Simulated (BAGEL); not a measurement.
# CH4BF2N (SMILES CNB(F)F) at PBE0/cc-pVDZ (density fitting with qzvpp-jkfit)

What is the energy change on altering one bond length of CH4BF2N at PBE0/cc-pVDZ (density fitting with qzvpp-jkfit)? 

The results are computed with BAGEL 1.2.2.

2 further runs of the same task are left out: 2 set aside as unsound or not needed.

## Step 1: Starting point

CH4BF2N has 9 atoms, charge 0, and is taken as a singlet. SMILES: `CNB(F)F`. The shape is that of a PBE0-D4/def2-TZVP optimisation.

Bond lengths: C1–N2 1.444 Å, N2–B3 1.391 Å, B3–F4 1.332 Å, B3–F5 1.332 Å, C1–H6 1.094 Å, C1–H7 1.089 Å, C1–H8 1.094 Å, N2–H9 1.006 Å. Some angles: C1–N2–B3 126.1°, N2–B3–F4 121.7°, N2–B3–F5 120.9°, F4–B3–F5 117.4°, C1–N2–H9 115.8°, B3–N2–H9 118.0°, N2–C1–H6 111.6°, N2–C1–H7 109.2°, N2–C1–H8 111.6°, H6–C1–H7 108.0°.

## Step 2: The energy at PBE0/cc-pVDZ (density fitting with qzvpp-jkfit)

input.json reads:

```json
{ "bagel" : [

{
  "title" : "molecule",
  "basis" : "cc-pvdz.json",
  "df_basis" : "qzvpp-jkfit",
  "angstrom" : true,
  "geometry" : [
    { "atom" : "C", "xyz" : [   -1.124700,   -0.226500,   -0.072300 ] },
    { "atom" : "N", "xyz" : [    0.129200,    0.271100,    0.443000 ] },
    { "atom" : "B", "xyz" : [    1.376700,    0.124800,   -0.153600 ] },
    { "atom" : "F", "xyz" : [    1.528200,   -0.519600,   -1.308900 ] },
    { "atom" : "F", "xyz" : [    2.470500,    0.628700,    0.416000 ] },
    { "atom" : "H", "xyz" : [   -1.832000,    0.585600,   -0.263700 ] },
    { "atom" : "H", "xyz" : [   -0.945400,   -0.745300,   -1.013200 ] },
    { "atom" : "H", "xyz" : [   -1.592000,   -0.933300,    0.619500 ] },
    { "atom" : "H", "xyz" : [    0.078000,    0.768300,    1.316100 ] }
  ]
},
{ "title" : "ks", "xc_func" : "pbe0" },
{ "title" : "print", "file" : "orbitals.molden", "orbitals" : true }

]}
```

The basis set cc-pVDZ is read from a file made from the Basis Set Exchange's data (not shown).

On the command line:

```
$ BAGEL_NUM_THREADS=1 BAGEL input.json > input.out
```

Output:

```text
* using 1 threads per process

  ===============================================================
  ===============================================================

  *** Geometry ***

  { "atom" : "C", "xyz" : [     -2.125375,     -0.428023,     -0.136627 ] },
  { "atom" : "N", "xyz" : [      0.244153,      0.512305,      0.837149 ] },
  { "atom" : "B", "xyz" : [      2.601586,      0.235838,     -0.290262 ] },
  { "atom" : "F", "xyz" : [      2.887879,     -0.981902,     -2.473463 ] },
  { "atom" : "F", "xyz" : [      4.668568,      1.188071,      0.786126 ] },
  { "atom" : "H", "xyz" : [     -3.461978,      1.106624,     -0.498321 ] },
  { "atom" : "H", "xyz" : [     -1.786547,     -1.408413,     -1.914671 ] },
  { "atom" : "H", "xyz" : [     -3.008444,     -1.763681,      1.170685 ] },
  { "atom" : "H", "xyz" : [      0.147399,      1.451877,      2.487069 ] },

  Number of auxiliary basis functions:      453

  Since a DF basis is specified, we compute 2- and 3-index integrals:
    o Being stored without compression. Storage requirement is 0.029 GB

  Number of basis functions:       90
  Number of electrons      :       40

    * METHOD: MOLECULE                             0.22

  *** Kohn-Sham DFT ***

    * Removing 16954 points whose weight is below 1.00e-10
    * Grid points: 117200

  === Nuclear Repulsion ===
   170.9007966291

       - DIIS with orbital gradients will be used.

  === KS iteration (pbe0 / cc-pvdz.json) ===
      0       -279.67602560          0.10515988           0.38
      1       -185.93923932          0.20120017           0.36
      2       -211.63102127          0.17336103           0.37
      3       -280.95612259          0.21679840           0.37
      4       -317.70976239          0.05289437           0.37
      5       -313.79730482          0.07473282           0.37
      6       -319.56127178          0.01031943           0.37
      7       -319.58981189          0.00775733           0.37
      8       -319.63922914          0.00212627           0.37
      9       -319.64177337          0.00034257           0.37
     10       -319.64183882          0.00013934           0.39
     11       -319.64185055          0.00002645           0.38
     12       -319.64185090          0.00000795           0.37
     13       -319.64185094          0.00000290           0.37
     14       -319.64185094          0.00000081           0.36
     15       -319.64185094          0.00000027           0.38
     16       -319.64185094          0.00000008           0.37
     17       -319.64185094          0.00000002           0.37
     18       -319.64185094          0.00000001           0.36
    * SCF iteration converged.

    * Permanent dipole moment:
           (    0.981418,    -0.101511,    -0.445464) a.u.

    * METHOD: KS                                   7.80

    * METHOD: PRINT                                0.02

  ===============================================================
```

It took 8.4 s on 1 thread of Arm Neoverse V1, shared host; peak memory 0.48 GiB.

## Step 3: The distorted shape

calc.json reads:

```json
{ "bagel" : [

{
  "title" : "molecule",
  "basis" : "cc-pvdz.json",
  "df_basis" : "qzvpp-jkfit",
  "angstrom" : true,
  "geometry" : [
    { "atom" : "C", "xyz" : [      -1.170154,      -0.033163,       0.274321 ] },
    { "atom" : "N", "xyz" : [       0.083746,       0.464437,       0.789621 ] },
    { "atom" : "B", "xyz" : [       1.331246,       0.318137,       0.193021 ] },
    { "atom" : "F", "xyz" : [       1.528200,      -0.519600,      -1.308900 ] },
    { "atom" : "F", "xyz" : [       2.425046,       0.822037,       0.762621 ] },
    { "atom" : "H", "xyz" : [      -1.877454,       0.778937,       0.082921 ] },
    { "atom" : "H", "xyz" : [      -0.990854,      -0.551963,      -0.666579 ] },
    { "atom" : "H", "xyz" : [      -1.637454,      -0.739963,       0.966121 ] },
    { "atom" : "H", "xyz" : [       0.032546,       0.961637,       1.662721 ] }
  ]
},

{ "title" : "ks", "xc_func" : "pbe0" },

{ "title" : "print", "file" : "orbitals.molden", "orbitals" : true }

]}
```

The basis set cc-pVDZ is read from a file made from the Basis Set Exchange's data (not shown).

On the command line:

```
$ BAGEL_NUM_THREADS=1 BAGEL calc.json > calc.out
```

Output:

```text
* using 1 threads per process

  ===============================================================
  ===============================================================

  *** Geometry ***

  { "atom" : "C", "xyz" : [     -2.211271,     -0.062669,      0.518392 ] },
  { "atom" : "N", "xyz" : [      0.158257,      0.877659,      1.492167 ] },
  { "atom" : "B", "xyz" : [      2.515690,      0.601192,      0.364757 ] },
  { "atom" : "F", "xyz" : [      2.887879,     -0.981902,     -2.473463 ] },
  { "atom" : "F", "xyz" : [      4.582673,      1.553425,      1.441145 ] },
  { "atom" : "H", "xyz" : [     -3.547874,      1.471978,      0.156698 ] },
  { "atom" : "H", "xyz" : [     -1.872443,     -1.043059,     -1.259652 ] },
  { "atom" : "H", "xyz" : [     -3.094340,     -1.398327,      1.825704 ] },
  { "atom" : "H", "xyz" : [      0.061503,      1.817231,      3.142087 ] },

  Number of auxiliary basis functions:      453

  Since a DF basis is specified, we compute 2- and 3-index integrals:
    o Being stored without compression. Storage requirement is 0.029 GB

  Number of basis functions:       90
  Number of electrons      :       40

    * METHOD: MOLECULE                             0.24

  *** Kohn-Sham DFT ***

    * Removing 16444 points whose weight is below 1.00e-10
    * Grid points: 117710

  === Nuclear Repulsion ===
   161.3969176832

       - DIIS with orbital gradients will be used.

  === KS iteration (pbe0 / cc-pvdz.json) ===
      0       -281.42217682          0.09953809           0.39
      1       -189.15353013          0.19870268           0.37
      2       -210.67420055          0.17229915           0.38
      3       -275.76349327          0.26319551           0.39
      4       -312.19458213          0.08213461           0.38
      5       -318.09428356          0.05185420           0.40
      6       -315.46837283          0.06083386           0.38
      7       -319.38021051          0.01586086           0.38
      8       -319.38259631          0.01591527           0.36
      9       -319.57891416          0.00278539           0.39
     10       -319.58303344          0.00055921           0.39
     11       -319.58316258          0.00030324           0.38
     12       -319.58322612          0.00006602           0.37
     13       -319.58322906          0.00002164           0.36
     14       -319.58322933          0.00000350           0.36
     15       -319.58322933          0.00000291           0.36
     16       -319.58322934          0.00000026           0.36
     17       -319.58322934          0.00000010           0.37
     18       -319.58322934          0.00000001           0.38
     19       -319.58322934          0.00000000           0.36
    * SCF iteration converged.

    * Permanent dipole moment:
           (    1.168421,    -0.409559,    -1.029255) a.u.

    * METHOD: KS                                   8.27

    * METHOD: PRINT                                0.02

  ===============================================================
```

Run time: 8.7 s. Hardware: 1 thread of Arm Neoverse V1, shared host; peak memory 0.48 GiB.

## Step 4: Results

Level: PBE0/cc-pVDZ (density fitting with qzvpp-jkfit).

| quantity | value |
| --- | --- |
| first shape: total energy | -319.64185 Eh |
| first shape: dipole moment | 2.75 D |
| first shape: HOMO energy | -7.59 eV |
| first shape: LUMO energy | 1.82 eV |
| first shape: HOMO–LUMO gap | 9.41 eV |
| distorted shape: total energy | -319.58323 Eh |
| distorted shape: dipole moment | 4.09 D |
| distorted shape: HOMO energy | -8.20 eV |
| distorted shape: LUMO energy | 0.78 eV |
| distorted shape: HOMO–LUMO gap | 8.98 eV |
| energy change with the B3–F4 bond stretched from 1.332 to 1.731 Å | 1.595 eV |

In words: With the B3–F4 bond stretched from 1.332 to 1.731 Å the energy rises by 1.60 eV (37 kcal/mol). The first shape isn't relaxed at this level, so the change isn't measured from a minimum.
